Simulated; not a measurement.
**Sc4Si: from a guess to a relaxed structure**

Where does this trial cell of Sc4Si go when cell and atoms are let free?

Program: an electronic-structure code. Level of theory: DFT PBE, scalar-relativistic, plane waves, PAW. These are calculated values, not measurements.

1 further run of the same task is left out (it didn't finish).

### 1 The starting structure

It takes space group Pm-3m (No. 221, cubic). The conventional cell has a = 4.646 Å, b = 4.646 Å, c = 4.646 Å, α = 90.00°, β = 90.00°, γ = 90.00°. Sc (site symmetry m-3m) has 6 Sc at 2.32 Å as nearest neighbours. Sc (site symmetry 4/mmm) has 10 Sc at 2.32 to 3.29 Å and 4 Si at 3.29 Å as nearest neighbours. Si (site symmetry m-3m) has 12 Sc at 3.29 Å as nearest neighbours.

As a file:

```
Sc Si
1.0
     4.64590    0.00000    0.00000
     0.00000    4.64590    0.00000
     0.00000    0.00000    4.64590
Sc Si
4 1
Direct
  0.00000 0.00000 0.00000
  0.50000 0.00000 0.00000
  0.00000 0.50000 0.00000
  0.00000 0.00000 0.50000
  0.50000 0.50000 0.50000
```

A structure generator made this guess: random cell by space group and Wyckoff sites (Pm-3m, No. 221). Lengths come from tabulated atomic sizes and are only a guess.

### 2 A first look at the guess

Contents of input.yaml:

```yaml
crystal:
  lattice:
    - [4.64590013, 0.0, 0.0]
    - [0.0, 4.64590013, 0.0]
    - [0.0, 0.0, 4.64590013]
  atoms:
    - { symbol: Sc, position: [0.0, 0.0, 0.0] }
    - { symbol: Sc, position: [0.5, 0.0, 0.0] }
    - { symbol: Sc, position: [0.0, 0.5, 0.0] }
    - { symbol: Sc, position: [0.0, 0.0, 0.5] }
    - { symbol: Si, position: [0.5, 0.5, 0.5] }
basis:
  ecutwfc: 420
kpoints:
  mp_grid: { grid: [4, 4, 4] }
hamiltonian:
  xc: pbe
scf:
  occupations: { method: gaussian, width: 0.1 }
  lower_state_search: "off"
output:
  forces: true
  stress: true
  eigenvalues: true
```

Run with:

```sh
$ dft run input.yaml --threads 1 --pin off --max-ram 2048MiB --backend cpu --events-out ev --progress --plain --runs-dir out
```

Standard output (excerpt; [...] marks lines left out):

```text
Warning: RAYON_NUM_THREADS=1 ignored (pool sized by the plan → 1); use --threads N
[...]
Pseudopotentials: kind: paw
Pseudopotential: Sc, paw, valence charge 11, recommended cutoff 420 eV (normal), Sc.paw
Pseudopotential: Si, paw, valence charge 4, recommended cutoff 420 eV (normal), Si.paw
Functional definition: PBE
[...]
Crystal: 5 atoms, lattice volume = 100.279 Å³
Basis set: ecut = 420 eV, 1935 PW (Γ), exchange–correlation on 64×64×64 points (8 copies of the dense FFT grid, shifted against one another)
Bands: 29, of which v1, the nominal top of the filled ones, is band 24 counted from 1 (23 counted from 0)
Symmetry: 48 space group operations
Space group: Pm-3m (ITA 221), of the structure as read, at distance tolerance 4.6e-5 Å
k-points: 10 of 64
[...]
SCF iter   1: F=—  HF=-9173.769771 eV  |F-HF|=—  |Δ(HF+E_count)|=         —  Δρ=1.65e-2  dr2=6.34e-1  ethr=1.77e-3  ⟨swp⟩=5.4  Hψ=1191  notcnv=0
[...]
SCF iter   7: F=-9173.653778 eV  HF=-9173.653778 eV  |F-HF|=2.67e-8  |Δ(HF+E_count)|=   7.67e-8  Δρ=7.18e-6  dr2=7.19e-8  ethr=2.08e-10  ⟨swp⟩=7.1  Hψ=1141  notcnv=0
[...]
SCF converged after 7 iterations
Free energy (F): -9173.653778 eV
[...]
E sigma→0 (E₀):  -9173.641403 eV
Entropy (-TS):   -0.024750 eV (-4.950 meV/atom)
Fermi energy:    10.662561 eV
[...]
--- Forces (eV/Å), atoms counted from 1 ---
  atom   1  Sc    -0.00000000     0.00000000     0.00000000
  atom   2  Sc     0.00000000    -0.00000000     0.00000000
  atom   3  Sc     0.00000000     0.00000000    -0.00000000
  atom   4  Sc     0.00000000     0.00000000     0.00000000
  atom   5  Si     0.00000000    -0.00000000     0.00000000
[...]
--- Stress (GPa, compression-positive) ---
        9.311850       0.000000       0.000000
        0.000000       9.311850       0.000000
        0.000000       0.000000       9.311850
  P = ⅓ Tr σ = 9.3119 GPa (93.119 kbar)
--- Band table (eV; the first three rows and the last of 10) ---
[...]
```

Run time: 2.7 s. Hardware: 1 thread of Intel Xeon Platinum 8488C (Sapphire Rapids), shared host; peak memory 0.4 GiB.

Read-out: pressure 9.3 GPa, largest force 0.00 eV/Å, gap on this mesh none (metal). A guess like this is first relaxed loosely on the coarse mesh.

### 3 Coarse relaxation

input.yaml, as its differences from that of step 2:

```diff
@@ -24 +24,6 @@
   eigenvalues: true
+relax:
+  adjacent_minimum: "off"
+  f_tol: 0.04
+  max_steps: 70
+  cell: { stress_tol: 0.4 }
```

Run with:

```sh
$ dft run input.yaml --threads 1 --pin off --max-ram 2048MiB --backend cpu --events-out ev --progress --plain --runs-dir out
```

Standard output:

```text
Warning: RAYON_NUM_THREADS=1 ignored (pool sized by the plan → 1); use --threads N
Engine: dft, x86_64-unknown-linux-gnu
Pseudopotentials: kind: paw
Pseudopotential: Sc, paw, valence charge 11, recommended cutoff 420 eV (normal), Sc.paw
Pseudopotential: Si, paw, valence charge 4, recommended cutoff 420 eV (normal), Si.paw
Functional definition: PBE
  parameter kappa = 0.804
  parameter beta = 0.06672455060314922
  exchange = pbe_x(kappa = kappa, mu = beta*pi^2/3)
  correlation = pbe_c(beta = beta)
Crystal: 5 atoms, lattice volume = 100.279 Å³
Basis set: ecut = 420 eV, 1935 PW (Γ), exchange–correlation on 64×64×64 points (8 copies of the dense FFT grid, shifted against one another)
Bands: 29, of which v1, the nominal top of the filled ones, is band 24 counted from 1 (23 counted from 0)
Symmetry: 48 space group operations
Space group: Pm-3m (ITA 221), of the structure as read, at distance tolerance 4.6e-5 Å
k-points: 10 of 64
Non-local potential: Sc, projectors of the file, l = 0: 3, l = 1: 2, l = 2: 3, l = 3: 1
Non-local potential: Si, projectors of the file, l = 0: 2, l = 1: 2, l = 2: 2
PAW form: soft (Blöchl's): semilocal exchange-correlation on the pseudo side does not see the compensation charge
PAW one-centre angular grid: Sc, 590 points (default); XC on 64 Gauss nodes
PAW one-centre angular grid: Si, 110 points (default); XC on 64 Gauss nodes
Initial density: superposition of atomic densities (neutral atoms: chi_scale 0, normalization atom), corrected by the library's trained network
Initial wavefunctions: pseudopotential atomic-orbital guess
Functional: x = pbe(κ = 0.804, μ = 0.2195149727645171), c = pbe(β = 0.06672455060314922)
SCF iter   1: F=—  HF=-9173.769771 eV  |F-HF|=—  |Δ(HF+E_count)|=         —  Δρ=1.65e-2  dr2=6.34e-1  ethr=1.77e-3  ⟨swp⟩=5.4  Hψ=1191  notcnv=0
preconditioner: auto → Resta (q_TF=auto, 2.413 Å⁻¹)  ε∞=22.2  [insulator: Δε(μ)=0.109 eV  Ē_g=3.223 eV  σ=0.100 eV  W_gap=0.54  n_scr=26 (ndim 8)  ℏωp=14.8 eV  f_vac=0.000  D(μ)=3.34/eV (n_scr^D=26)  ε∞_Penn≈22.2]
SCF iter   2: F=—  HF=-9173.657179 eV  |F-HF|=—  |Δ(HF+E_count)|=   1.13e-1  Δρ=5.26e-3  dr2=3.22e-2  ethr=1.32e-3  ⟨swp⟩=2.4  Hψ=467  notcnv=0  defer=4
SCF iter   3: F=—  HF=-9173.654102 eV  |F-HF|=—  |Δ(HF+E_count)|=   3.08e-3  Δρ=2.56e-3  dr2=7.89e-3  ethr=6.70e-5  ⟨swp⟩=2.2  Hψ=401  notcnv=0  defer=4
SCF iter   4: F=—  HF=-9173.654151 eV  |F-HF|=—  |Δ(HF+E_count)|=   4.96e-5  Δρ=7.74e-4  dr2=5.31e-4  ethr=1.64e-5  ⟨swp⟩=2.0  Hψ=351  notcnv=0  defer=4
SCF iter   5: F=—  HF=-9173.654163 eV  |F-HF|=—  |Δ(HF+E_count)|=   1.15e-5  Δρ=1.71e-4  dr2=3.88e-5  ethr=1.11e-6  ⟨swp⟩=2.0  Hψ=395  notcnv=0  defer=4
SCF iter   6: F=—  HF=-9173.653778 eV  |F-HF|=—  |Δ(HF+E_count)|=   3.85e-4  Δρ=2.72e-5  dr2=8.51e-7  ethr=8.08e-8  ⟨swp⟩=2.0  Hψ=388  notcnv=0  defer=5
SCF iter   7: F=-9173.653778 eV  HF=-9173.653778 eV  |F-HF|=2.67e-8  |Δ(HF+E_count)|=   7.67e-8  Δρ=7.18e-6  dr2=7.19e-8  ethr=2.08e-10  ⟨swp⟩=7.1  Hψ=1141  notcnv=0
SCF 1 converged in 7 iterations: F = -9173.653778 eV  dr2 = 7.19e-8
relax step   1: F+E_penalty+E_count = -9173.65377758 eV  Δ(F+E_penalty+E_count) = +0.000e0 eV  max|allowed force component| = 1.317e-29 eV/Å  Δτ_max = 0.0000 Å  P = +9.312 GPa  Ω = 100.279 Å³  (7 SCF iters, dr2 threshold 1.00e-7 eV, accepted)
Crystal: 5 atoms, lattice volume = 110.120 Å³
Basis set: ecut = 420 eV, 2109 PW (Γ), exchange–correlation on 64×64×64 points (8 copies of the dense FFT grid, shifted against one another)
Initial density: handed on by an earlier stage of this run
Initial wavefunctions: those handed on with the density
iter 1 solved again at ethr=1.40e-3 eV; its pass at ethr=3.10e-3 eV (dr2=6.73e-1 eV) is discarded
SCF iter   1: F=—  HF=-9174.206013 eV  |F-HF|=—  |Δ(HF+E_count)|=         —  Δρ=1.38e-2  dr2=7.20e-1  ethr=1.40e-3  ⟨swp⟩=1.0  Hψ=1561  notcnv=0
preconditioner: auto → Kerker (q_TF=auto, 2.376 Å⁻¹)  [metal: Δε(μ)=0.080 eV  Ē_g=3.047 eV  σ=0.100 eV  W_gap=0.43  n_scr=26 (ndim 8)  ℏωp=14.2 eV  f_vac=0.000  D(μ)=3.77/eV (n_scr^D=26)]
SCF iter   2: F=—  HF=-9174.120659 eV  |F-HF|=—  |Δ(HF+E_count)|=   8.54e-2  Δρ=6.16e-3  dr2=1.73e-1  ethr=1.40e-3  ⟨swp⟩=2.2  Hψ=372  notcnv=0
preconditioner: auto → Resta (q_TF=auto, 2.376 Å⁻¹)  ε∞=23.0  [insulator: Δε(μ)=0.129 eV  Ē_g=3.015 eV  σ=0.100 eV  W_gap=0.63  n_scr=26 (ndim 8)  ℏωp=14.2 eV  f_vac=0.000  D(μ)=3.12/eV (n_scr^D=18)  ε∞_Penn≈23.0]
SCF iter   3: F=—  HF=-9174.091308 eV  |F-HF|=—  |Δ(HF+E_count)|=   2.94e-2  Δρ=1.35e-3  dr2=3.49e-3  ethr=3.60e-4  ⟨swp⟩=2.1  Hψ=418  notcnv=0
SCF iter   4: F=—  HF=-9174.090867 eV  |F-HF|=—  |Δ(HF+E_count)|=   4.41e-4  Δρ=5.26e-4  dr2=2.64e-4  ethr=7.26e-6  ⟨swp⟩=1.9  Hψ=417  notcnv=0
SCF iter   5: F=—  HF=-9174.091047 eV  |F-HF|=—  |Δ(HF+E_count)|=   1.80e-4  Δρ=1.20e-4  dr2=1.98e-5  ethr=5.50e-7  ⟨swp⟩=2.1  Hψ=371  notcnv=0
SCF iter   6: F=—  HF=-9174.091047 eV  |F-HF|=—  |Δ(HF+E_count)|=   4.89e-7  Δρ=2.30e-5  dr2=7.70e-7  ethr=4.12e-8  ⟨swp⟩=2.1  Hψ=362  notcnv=0
SCF iter   7: F=-9174.091047 eV  HF=-9174.091048 eV  |F-HF|=1.06e-8  |Δ(HF+E_count)|=   9.70e-8  Δρ=6.06e-6  dr2=5.55e-8  ethr=1.04e-9  ⟨swp⟩=6.0  Hψ=1091  notcnv=0
SCF 2 converged in 7 iterations: F = -9174.091047 eV  dr2 = 5.55e-8
relax step   2: F+E_penalty+E_count = -9174.09104749 eV  Δ(F+E_penalty+E_count) = -4.373e-1 eV  max|allowed force component| = 2.766e-29 eV/Å  Δτ_max = 0.0000 Å  P = +5.062 GPa  Ω = 110.120 Å³  energy of the carried Pulay correction = -1.847e-3 eV  (7 SCF iters, dr2 threshold 5.00e-7 eV, accepted)
Crystal: 5 atoms, lattice volume = 124.656 Å³
Basis set: ecut = 420 eV, 2469 PW (Γ), exchange–correlation on 64×64×64 points (8 copies of the dense FFT grid, shifted against one another)
iter 1 solved again at ethr=2.93e-3 eV; its pass at ethr=3.10e-3 eV (dr2=1.41e0 eV) is discarded
SCF iter   1: F=—  HF=-9174.518093 eV  |F-HF|=—  |Δ(HF+E_count)|=         —  Δρ=1.74e-2  dr2=1.46e0  ethr=2.93e-3  ⟨swp⟩=1.0  Hψ=1597  notcnv=0
preconditioner: auto → Resta (q_TF=auto, 2.327 Å⁻¹)  ε∞=22.7  [insulator: Δε(μ)=0.120 eV  Ē_g=2.853 eV  σ=0.100 eV  W_gap=0.59  n_scr=26 (ndim 8)  ℏωp=13.3 eV  f_vac=0.000  D(μ)=2.52/eV (n_scr^D=18)  ε∞_Penn≈22.7]
SCF iter   2: F=—  HF=-9174.330351 eV  |F-HF|=—  |Δ(HF+E_count)|=   1.88e-1  Δρ=6.42e-3  dr2=2.56e-1  ethr=2.93e-3  ⟨swp⟩=2.3  Hψ=370  notcnv=0
preconditioner: auto → Kerker (q_TF=auto, 2.327 Å⁻¹)  [metal: Δε(μ)=0.090 eV  Ē_g=2.796 eV  σ=0.100 eV  W_gap=0.48  n_scr=26 (ndim 8)  ℏωp=13.3 eV  f_vac=0.000  D(μ)=3.22/eV (n_scr^D=18)]
SCF iter   3: F=—  HF=-9174.293079 eV  |F-HF|=—  |Δ(HF+E_count)|=   3.73e-2  Δρ=1.83e-3  dr2=4.33e-3  ethr=5.33e-4  ⟨swp⟩=2.1  Hψ=470  notcnv=0  defer=4
SCF iter   4: F=—  HF=-9174.292839 eV  |F-HF|=—  |Δ(HF+E_count)|=   2.40e-4  Δρ=7.73e-4  dr2=1.31e-3  ethr=9.03e-6  ⟨swp⟩=2.4  Hψ=467  notcnv=0  defer=4
SCF iter   5: F=—  HF=-9174.292753 eV  |F-HF|=—  |Δ(HF+E_count)|=   8.53e-5  Δρ=2.38e-4  dr2=1.18e-4  ethr=2.72e-6  ⟨swp⟩=2.2  Hψ=343  notcnv=0  defer=4
SCF iter   6: F=—  HF=-9174.293912 eV  |F-HF|=—  |Δ(HF+E_count)|=   1.16e-3  Δρ=6.41e-5  dr2=9.54e-6  ethr=2.45e-7  ⟨swp⟩=2.0  Hψ=365  notcnv=0  defer=4
SCF iter   7: F=—  HF=-9174.293914 eV  |F-HF|=—  |Δ(HF+E_count)|=   1.35e-6  Δρ=1.70e-5  dr2=6.85e-7  ethr=1.99e-8  ⟨swp⟩=2.0  Hψ=362  notcnv=0  defer=4
SCF iter   8: F=-9174.293914 eV  HF=-9174.293914 eV  |F-HF|=1.45e-9  |Δ(HF+E_count)|=   3.74e-8  Δρ=2.53e-6  dr2=1.17e-8  ethr=1.04e-9  ⟨swp⟩=6.4  Hψ=1052  notcnv=0
SCF 3 converged in 8 iterations: F = -9174.293914 eV  dr2 = 1.17e-8
relax step   3: F+E_penalty+E_count = -9174.29391379 eV  Δ(F+E_penalty+E_count) = -2.029e-1 eV  max|allowed force component| = 3.668e-30 eV/Å  Δτ_max = 0.0000 Å  P = -0.197 GPa  Ω = 124.656 Å³  energy of the carried Pulay correction = -4.198e-3 eV  (8 SCF iters, dr2 threshold 5.00e-7 eV, accepted)
Basis set: ecut = 420 eV, 2469 PW (Γ), exchange–correlation on 72×72×72 points (8 copies of the dense FFT grid, shifted against one another)
Initial wavefunctions: pseudopotential atomic-orbital guess (no wavefunctions were taken with the density)
iter 1 solved again at ethr=4.35e-7 eV; its pass at ethr=3.10e-3 eV (dr2=2.09e-4 eV) is discarded
SCF iter   1: F=—  HF=-9174.298214 eV  |F-HF|=—  |Δ(HF+E_count)|=         —  Δρ=2.30e-4  dr2=8.93e-6  ethr=4.35e-7  ⟨swp⟩=3.1  Hψ=1953  notcnv=0
preconditioner: auto → Kerker (q_TF=auto, 2.327 Å⁻¹)  [metal: Δε(μ)=0.041 eV  Ē_g=2.743 eV  σ=0.100 eV  W_gap=0.22  n_scr=26 (ndim 8)  ℏωp=13.3 eV  f_vac=0.000  D(μ)=4.42/eV (n_scr^D=32)]
SCF iter   2: F=—  HF=-9174.298093 eV  |F-HF|=—  |Δ(HF+E_count)|=   1.21e-4  Δρ=1.22e-4  dr2=2.37e-6  ethr=1.86e-8  ⟨swp⟩=2.8  Hψ=512  notcnv=0
SCF iter   3: F=—  HF=-9174.298096 eV  |F-HF|=—  |Δ(HF+E_count)|=   3.37e-6  Δρ=9.86e-6  dr2=2.55e-8  ethr=4.93e-9  ⟨swp⟩=3.0  Hψ=571  notcnv=0
iter 4 did not close the SCF: its close was put off for the readings that it lacked (scf_convergence_deferred on its scf_iter line)
SCF iter   4: F=-9174.298096 eV  HF=-9174.298096 eV  |F-HF|=5.64e-11  |Δ(HF+E_count)|=   5.02e-8  Δρ=1.28e-6  dr2=2.02e-9  ethr=5.31e-11  ⟨swp⟩=2.0  Hψ=374  notcnv=0
iter 5 did not close the SCF: its close was put off for the readings that it lacked (scf_convergence_deferred on its scf_iter line)
SCF iter   5: F=-9174.298096 eV  HF=-9174.298096 eV  |F-HF|=2.69e-10  |Δ(HF+E_count)|=  6.66e-10  Δρ=5.83e-7  dr2=5.47e-10  ethr=4.20e-12  ⟨swp⟩=2.7  Hψ=472  notcnv=0
SCF iter   6: F=-9174.298096 eV  HF=-9174.298096 eV  |F-HF|=1.46e-11  |Δ(HF+E_count)|=  2.55e-11  Δρ=1.33e-7  dr2=4.59e-11  ethr=1.14e-12  ⟨swp⟩=2.1  Hψ=940  notcnv=0
SCF 4 converged in 6 iterations: F = -9174.298096 eV  dr2 = 4.59e-11
relax step   4: F+E_penalty+E_count = -9174.29809635 eV  Δ(F+E_penalty+E_count) = -4.183e-3 eV  max|allowed force component| = 9.369e-30 eV/Å  Δτ_max = 0.0000 Å  P = -0.184 GPa  Ω = 124.656 Å³  stress off target by 1.84e-1 GPa  SCF on the basis re-selected at this cell (its energy is not comparable with the rows above)  (6 SCF iters)
basis re-selected at this cell: Δ(F+E_penalty+E_count) = -4.183e-3 eV, ΔP = +0.013 GPa vs the last step (what re-selecting the basis moved, of the pressure what is left beyond the Pulay correction that the steps carried, after the strain that the cell walked since its last selection, with what the two solves' SCF thresholds leave and, on support functions, any second-order correction that the steps lacked; it is no measure of the basis error at this ecutwfc). The dense FFT grid was sized anew with the basis: this SCF ran on 36×36×36 points, the steps before it on 32×32×32, so part of this shift can come from that change (see relax.cell in the input reference). This SCF's stress stands 1.84e-1 GPa from its target on what of the cell is left free (relax.cell.stress_tol is 4.00e-1 GPa) and its largest allowed force component is 9.37e-30 eV/Å (relax.f_tol is 4.00e-2 eV/Å): within both
SCF converged after 6 iterations
Free energy (F): -9174.298096 eV
Harris-Foulkes:  -9174.298096 eV  (|F-HF|=1.46e-11)
Internal energy: -9174.276007 eV  (E = F + TS)
E sigma→0 (E₀):  -9174.287052 eV
Entropy (-TS):   -0.022089 eV (-4.418 meV/atom)
Fermi energy:    8.078111 eV
--- Per-component energies (eV) ---
  E_band       = -708.355865
  E_kinetic    = 1089.355718
  E_local      = -4359.390995  (includes V_loc(G=0)·N_el)
  E_nonlocal   = 370.318092
  E_hartree    = 1614.191300
  E_xc         = -471.051008
  E_vxc        = -561.633523  (∫ρ·V_xc dr)
  E_paw        = -4339.738463  (= ΣΔE_a)
  E_vpaw       = -475.387529  (= ΣTr[D̂ρ^β])
  E_aug_tail   = 0.000046  (compensation charges beyond the density's cutoff)
  E_ewald      = -3077.960696
  E_smearing   = -0.022089  (= −TS)
  E_closure    = -0.000000  (closes the sum)
  Σ components = -9174.298096   (vs F -9174.298096, Δ=0.00e0)
--- Forces (eV/Å), atoms counted from 1 ---
  atom   1  Sc    -0.00000000     0.00000000    -0.00000000
  atom   2  Sc    -0.00000000     0.00000000     0.00000000
  atom   3  Sc    -0.00000000    -0.00000000     0.00000000
  atom   4  Sc     0.00000000     0.00000000     0.00000000
  atom   5  Si     0.00000000     0.00000000    -0.00000000
  max |Σ_I F_I| component: 1.10e-29 eV/Å
--- Stress (GPa, compression-positive) ---
       -0.184292      -0.000000      -0.000000
       -0.000000      -0.184292      -0.000000
       -0.000000      -0.000000      -0.184292
  P = ⅓ Tr σ = -0.1843 GPa (-1.843 kbar)
--- Band table (eV; the first three rows and the last of 10) ---
  k-point 0: bands = ["-41.5650", "-41.4814", "-41.4814", "-39.9786", "-20.7324", "-20.7324", "-20.7324", "-20.1338", "-20.1338", "-20.1338", "-20.1276", "-20.1276", "-20.1276", "-18.3372", "-18.3372", "-18.3372", "0.8544", "5.7672", "6.4883", "6.4883", "6.4883", "7.2447", "7.2447", "7.5223", "7.5223", "7.5223", "8.1271", "8.1271", "9.3936"]
  k-point 1: bands = ["-41.5526", "-41.4852", "-41.4813", "-39.9910", "-20.7241", "-20.7241", "-20.5241", "-20.1384", "-20.1384", "-20.1345", "-20.1324", "-20.1299", "-20.1299", "-18.5863", "-18.3406", "-18.3406", "1.0717", "5.1299", "6.5097", "6.5097", "6.5615", "7.0164", "7.4156", "7.7966", "7.7966", "7.8912", "8.2967", "9.0206", "9.5903"]
  k-point 2: bands = ["-41.5380", "-41.4910", "-41.4813", "-40.0036", "-20.7156", "-20.7156", "-20.1994", "-20.1850", "-20.1449", "-20.1449", "-20.1352", "-20.1305", "-20.1305", "-18.9035", "-18.3441", "-18.3441", "1.3461", "4.4019", "6.5024", "6.5024", "6.6413", "7.4084", "7.5596", "8.5414", "8.6590", "8.6691", "8.6691", "8.8169", "8.8169"]
  k-point 9: bands = ["-41.4909", "-41.4909", "-41.4909", "-40.0565", "-20.2599", "-20.2006", "-20.2006", "-20.2006", "-20.1685", "-20.1685", "-20.0912", "-20.0912", "-20.0912", "-18.9394", "-18.9394", "-18.9394", "1.7085", "6.2154", "6.2154", "6.2154", "6.8885", "6.8885", "6.8885", "8.5548", "9.2824", "9.2824", "9.2824", "9.7885", "10.0065"]
--- Relaxed structure (3 steps of the walk, 3 accepted, 1 SCFs on fresh bases) ---
  F+E_penalty+E_count = -9174.29809635 eV   max|allowed force component| = 9.369e-30 eV/Å   (the final SCF, on the basis selected at the relaxed cell)
  cell:  # Å, volume = 124.6559 Å³
    - [4.995408111372483, -1.0261595484938241e-33, -4.108650548026103e-33]
    - [-2.0533221855003497e-33, 4.995408111372483, -5.135813185032629e-34]
    - [-2.0543252740130515e-33, -2.5679065925163143e-34, 4.995408111372483]
  atoms:
    - { symbol: Sc, position: [1.1399959531680373e-35, 2.5908998936219894e-37, -6.045433084929461e-37] }
    - { symbol: Sc, position: [0.5, -6.045433084803687e-37, -2.3318099041969443e-36] }
    - { symbol: Sc, position: [1.139995953167407e-35, 0.5, -1.468176606348086e-36] }
    - { symbol: Sc, position: [1.139995953176208e-35, 1.986356585110192e-36, 0.5] }
    - { symbol: Si, position: [0.5, 0.5, 0.5] }
```

It took 9.7 s on 1 thread of Intel Xeon Platinum 8488C (Sapphire Rapids), shared host; peak memory 0.44 GiB.

The steps of the relaxation:

| step | energy from step 1 (eV/cell) | largest force component (eV/Å) | pressure (GPa) | volume (Å³) |
| --- | --- | --- | --- | --- |
| 1 | 0.0000 | 0.0000 | 9.31 | 100.28 |
| 2 | -0.4373 | 0.0000 | 5.06 | 110.12 |
| 3 | -0.6401 | 0.0000 | -0.20 | 124.66 |
| 4 | -0.6443 | 0.0000 | -0.18 | 124.66 |

Step 1 is the start. Step 4 repeats the geometry before it on a plane-wave basis chosen anew for that cell, so its energy need not be comparable with the rows above.

|  | before | after | change |
| --- | --- | --- | --- |
| a (Å) | 4.646 | 4.995 | +7.5 % |
| b (Å) | 4.646 | 4.995 | +7.5 % |
| c (Å) | 4.646 | 4.995 | +7.5 % |
| volume (Å³/atom) | 20.06 | 24.93 | +24.3 % |
| shortest distance (Å) | 2.323 | 2.498 | +7.5 % |
| space group (0.01 Å) | Pm-3m | Pm-3m | same |

The run keeps the 48 symmetry operations of the start, so it could not have lowered the symmetry.

(Part 1 of 2 ends here.)
